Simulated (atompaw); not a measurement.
# Pseudopotential generation for Cu: PAW (atompaw), PBE

Aim: build the potential from the settings below, then test how well it stands in for the atom: scattering, ghost states and the plane-wave cutoff that it needs.

The numbers are computed with atompaw 4.2.0.5 (PBE, scalar-relativistic, spin-unpolarised reference atom).

### Step 1. The design

Typed settings, in words:

```json
{
  "element": "copper (Cu, Z = 29)",
  "type": "PAW",
  "frozen core": "[Ne]",
  "valence charge": "19",
  "reference configuration": "3s2 3p6 3d10 4s1 4p0",
  "partial waves": "3s (bound): rc 1.20 bohr; 4s (bound): rc 1.45 bohr; 3p (bound): rc 0.95 bohr; 4p (bound, empty): rc 1.45 bohr; 3d (bound): rc 1.45 bohr; 3d channel at 0.9 Ry: rc 1.45 bohr",
  "local potential": "bessel scheme, radius 1.05 bohr",
  "core correction": "smooth core density matched at 0.95 bohr",
  "augmentation charge": "sinc compensation charge, radius 1.05 bohr; PAW radius 1.45 bohr; waves and projectors: custom polynom2 7 10 vanderbiltortho"
}
```

The outer shells as boxes (Hund's rule for the drawing; the calculation is spin-unpolarised):

```
[Ne] core
3s [↑↓]
3p [↑↓][↑↓][↑↓]
3d [↑↓][↑↓][↑↓][↑↓][↑↓]
4s [↑ ]
4p [  ][  ][  ]
```

An earlier all-electron run gives the scale for the radii.

All-electron outer shells of the reference configuration (PBE, scalar-relativistic, ld1.x):

```tsv
shell	level (eV)	outermost node (bohr)	outermost maximum (bohr)
2s	-1062.47	0.07	0.20
2p	-916.98	–	0.16
3s	-114.70	0.29	0.61
3p	-72.14	0.26	0.62
3d	-5.04	–	0.60
4s	-4.61	0.89	2.27
4p	-0.70	0.97	3.65
```

### Step 2. The generation run

Cu.input reads:

```
Cu 29
GGA-PBE scalarrelativistic loggrid 1500 logderivrange -10 5 376
4 4 3 0 0 0
4 0 1
4 1 0
0 0 0
c
c
v
v
c
v
v
v
2
1.45 1.05 1.05 0.95
n
n
y
0.9
n
custom polynom2 7 10 vanderbiltortho sinc
bessel
1.20
1.45
0.95
1.45
1.45
1.45
PWSCFOUT
UPFDX 0.0125d0 UPFXMIN -7.d0 UPFZMESH 29.d0
END
```

Started as:

```bash
atompaw < Cu.input > Cu.log
```

Output in the file Cu (summary file):

```text
 Completed calculations for Cu (AE)

 Exchange-correlation type: GGA, Perdew-Burke-Ernzerhof

 Radial integration grid is logarithmic 
 r0 =   2.8831811E-04 h =   8.3612251E-03   n =      1500 rmax =   8.0000000E+01

 Scalar relativistic calculation

 AEatom converged in  38 iterations
   nz     =  29.00
   delta  =       7.356348099159E-17

 All Electron Orbital energies:         
  n  l      occupancy      energy
  1  0      2.0000000E+00 -6.5054903E+02
  2  0      2.0000000E+00 -7.8090464E+01
  3  0      2.0000000E+00 -8.4306053E+00
  4  0      1.0000000E+00 -3.3883346E-01
  2  1      6.0000000E+00 -6.7396579E+01
  3  1      6.0000000E+00 -5.3024977E+00
  4  1      0.0000000E+00 -5.1232740E-02
  3  2      1.0000000E+01 -3.7034877E-01

 Total energy
   Total                    :    -3309.69835494030622

 ---
 Completed calculations for Cu (SC)

 Exchange-correlation type: GGA, Perdew-Burke-Ernzerhof

 Radial integration grid is logarithmic 
 r0 =   2.8831811E-04 h =   8.3612251E-03   n =      1500 rmax =   8.0000000E+01

 Scalar relativistic calculation

 SCatom converged in   1 iterations
   nz     =  29.00
   delta  =       6.677474238336E-17

 Valence Electron Orbital energies:         
  n  l      occupancy      energy
   3  0      2.0000000E+00 -8.4306053E+00
   4  0      1.0000000E+00 -3.3883346E-01
   3  1      6.0000000E+00 -5.3024977E+00
   4  1      0.0000000E+00 -5.1232740E-02
   3  2      1.0000000E+01 -3.7034877E-01

 Total energy
   Total                    :    -3309.69835494210110
   Valence                  :     -486.61144221567326

 PAW parameters: 
       lmax =            2
         rc =    1.4576209869395274     
        irc =         1021
   rc_shape =    1.0519458140030271     
    rc_vloc =    1.0519458140030271     
    rc_core =   0.95149388145802449     
   Vloc: truncated form - Vps(r)=A.sin(qr)/r for r<rc
   Projector type: improved polynomial pseudization + Vanderbilt ortho.
   Sinc^2 compensation charge shape zeroed at   1.0519E+00

 Number of basis functions     6
 No.   n  nodes  l      Energy         Cp coeff         Occ
  1    3    2    0   -0.8430605E+01 -0.1016276E+01  0.2000000E+01
  2    4    3    0   -0.3388335E+00  0.2141173E+02  0.1000000E+01
  3    3    1    1   -0.5302498E+01 -0.4193499E+00  0.6000000E+01
  4    4    2    1   -0.5123274E-01  0.5978389E+02  0.0000000E+00
  5    3    0    2   -0.3703488E+00 -0.1379278E+02  0.1000000E+02
  6  999    1    2    0.9000000E+00 -0.3210259E+00  0.0000000E+00

 Eigenvalues of overlap operator (in the basis of projectors):
    1        4.43520405E-01
    2        1.24075446E+00
    3        1.41951533E+00
    4        1.51578340E+02
    5        5.26796251E+02
    6        1.08644932E+06

 Orbital leakage outside PAW augmentation regions
   orb  is_core?  %out_of_sphere
   1 0    T           0.00
   2 0    T           0.00
   3 0    F           1.41
   4 0    F          93.28
   2 1    T           0.00
   3 1    F           2.93
   4 1    F          98.79
   3 2    F          19.76

 Summary of PAW energies
   Total valence energy     :   -486.59113289070444
   Smooth energy            :    100.93531458861503
   One center               :   -587.52644747931947
   Smooth kinetic           :     53.62971788049084
   Vloc energy              :     10.01032238843502
   Smooth exch-corr         :    -12.00235753696570
   One-center xc            :   -123.06487662343488
```

Run time: 3.7 s. Hardware: 1 thread of AMD EPYC 9R45, shared host.

Partial waves on a coarse radial grid (AE all-electron, PS pseudo):

| r (bohr) | 4p AE | 4p PS |
| --- | --- | --- |
| 0.056 | 0.0442 | -0.0003 |
| 0.112 | 0.0747 | -0.0011 |
| 0.167 | 0.0630 | -0.0022 |
| 0.223 | 0.0255 | -0.0037 |
| 0.279 | -0.0199 | -0.0053 |
| 0.335 | -0.0617 | -0.0068 |
| 0.390 | -0.0938 | -0.0079 |
| 0.446 | -0.1156 | -0.0086 |
| 0.502 | -0.1267 | -0.0086 |
| 0.558 | -0.1285 | -0.0078 |
| 0.613 | -0.1229 | -0.0060 |
| 0.669 | -0.1114 | -0.0030 |
| 0.725 | -0.0955 | 0.0015 |
| 0.781 | -0.0766 | 0.0074 |
| 0.837 | -0.0556 | 0.0150 |
| 0.892 | -0.0338 | 0.0241 |
| 0.948 | -0.0110 | 0.0349 |
| 1.004 | 0.0120 | 0.0472 |
| 1.060 | 0.0348 | 0.0608 |
| 1.115 | 0.0569 | 0.0751 |
| 1.171 | 0.0788 | 0.0904 |
| 1.227 | 0.1000 | 0.1066 |
| 1.283 | 0.1205 | 0.1234 |
| 1.338 | 0.1398 | 0.1407 |
| 1.394 | 0.1586 | 0.1587 |
| 1.450 | 0.1766 | 0.1766 |

### Step 3. Logarithmic derivatives

Taken from the files of the generation run. The phase is arctan(r·u′/u) with u = r·R, unwrapped, with energies in Ry. A pole is an energy at which the radial function vanishes at the test radius. The pseudo phase is shifted by a multiple of π to meet the all-electron one at the reference energy. Levels narrower than the energy grid can be missing from the poles. The last column is the largest difference on the grid between −1 and +1 Ry.

| channel | radius (bohr) | reference (Ry) | poles AE | poles PS | window around the reference with phases within 0.05 rad (Ry) | largest difference near zero (rad) |
| --- | --- | --- | --- | --- | --- | --- |
| s | 1.46 | -0.34 | -8.04 | -8.03 | below 2.8 | 0.002 |
| p | 1.46 | -0.05 | -4.73 | -4.73 | below 3.4 | 0.000 |
| d | 1.46 | -0.37 | 0.73 | 0.73 | the whole range | 0.001 |

Phases (rad) along the scan:

```
E (Ry)    s AE    s PS    p AE    p PS
-10.00   1.219   1.227   1.317   1.314
 -9.52   1.129   1.139   1.305   1.302
 -9.04   0.803   0.819   1.291   1.288
 -8.56  -1.067  -1.066   1.274   1.271
 -8.08  -1.555  -1.554   1.251   1.248
 -7.60  -1.665  -1.663   1.219   1.215
 -7.12  -1.717  -1.714   1.168   1.165
 -6.64  -1.749  -1.746   1.073   1.069
 -6.16  -1.773  -1.770   0.821   0.816
 -5.68  -1.794  -1.791  -0.334  -0.338
 -5.20  -1.813  -1.810  -1.347  -1.347
 -4.72  -1.831  -1.828  -1.573  -1.573
 -4.24  -1.850  -1.847  -1.664  -1.665
 -3.76  -1.870  -1.867  -1.717  -1.718
 -3.28  -1.891  -1.889  -1.754  -1.755
 -2.80  -1.915  -1.913  -1.784  -1.785
 -2.32  -1.941  -1.940  -1.811  -1.812
 -1.84  -1.972  -1.972  -1.837  -1.838
 -1.36  -2.009  -2.009  -1.863  -1.863
 -0.88  -2.053  -2.053  -1.891  -1.891
 -0.40  -2.108  -2.108  -1.921  -1.921
  0.08  -2.177  -2.176  -1.956  -1.956
  0.56  -2.266  -2.265  -1.996  -1.996
  1.04  -2.385  -2.381  -2.044  -2.045
  1.52  -2.547  -2.537  -2.104  -2.106
  2.00  -2.765  -2.744  -2.179  -2.185
  2.48  -3.043  -3.006  -2.278  -2.290
  2.96  -3.356  -3.303  -2.412  -2.437
  3.44  -3.649  -3.587  -2.595  -2.644
  3.92  -3.885  -3.824  -2.841  -2.932
  4.40  -4.062  -4.006  -3.147  -3.285
  4.88  -4.192  -4.141  -3.469  -3.633
```

### Step 4. Cutoff and ghost test in a Bessel basis

This step uses the generator's waves and projectors in a separate script. Basis: spherical Bessel functions vanishing at 20 bohr, q² up to the cutoff; potential fixed at the reference.

Even at 400 Ry an occupied level stays 148 mRy from its reference, so no cutoffs are read. The ghost test is not conclusive.

### Step 5. Summary of results

```
                                                quantity                                      value
                                                 cutoffs                             not determined
                                            bound ghosts                             not determined
largest phase difference near zero energy, channels read                                  0.002 rad
         lowest eigenvalue of the overlap (Bessel basis)                                  0.642 (p)
        share of valence orbitals outside the PAW sphere  3s 1 %, 4s 93 %, 3p 3 %, 4p 99 %, 3d 20 %
                                                UPF file                                    written
```

**Reading.** Even at 400 Ry an occupied level stays 148 mRy from its reference, so no cutoffs are read. Ghosts could not be judged. Near zero energy the phases of the channels with partial waves agree within 0.002 rad. All of this concerns the isolated atom, not yet a solid.
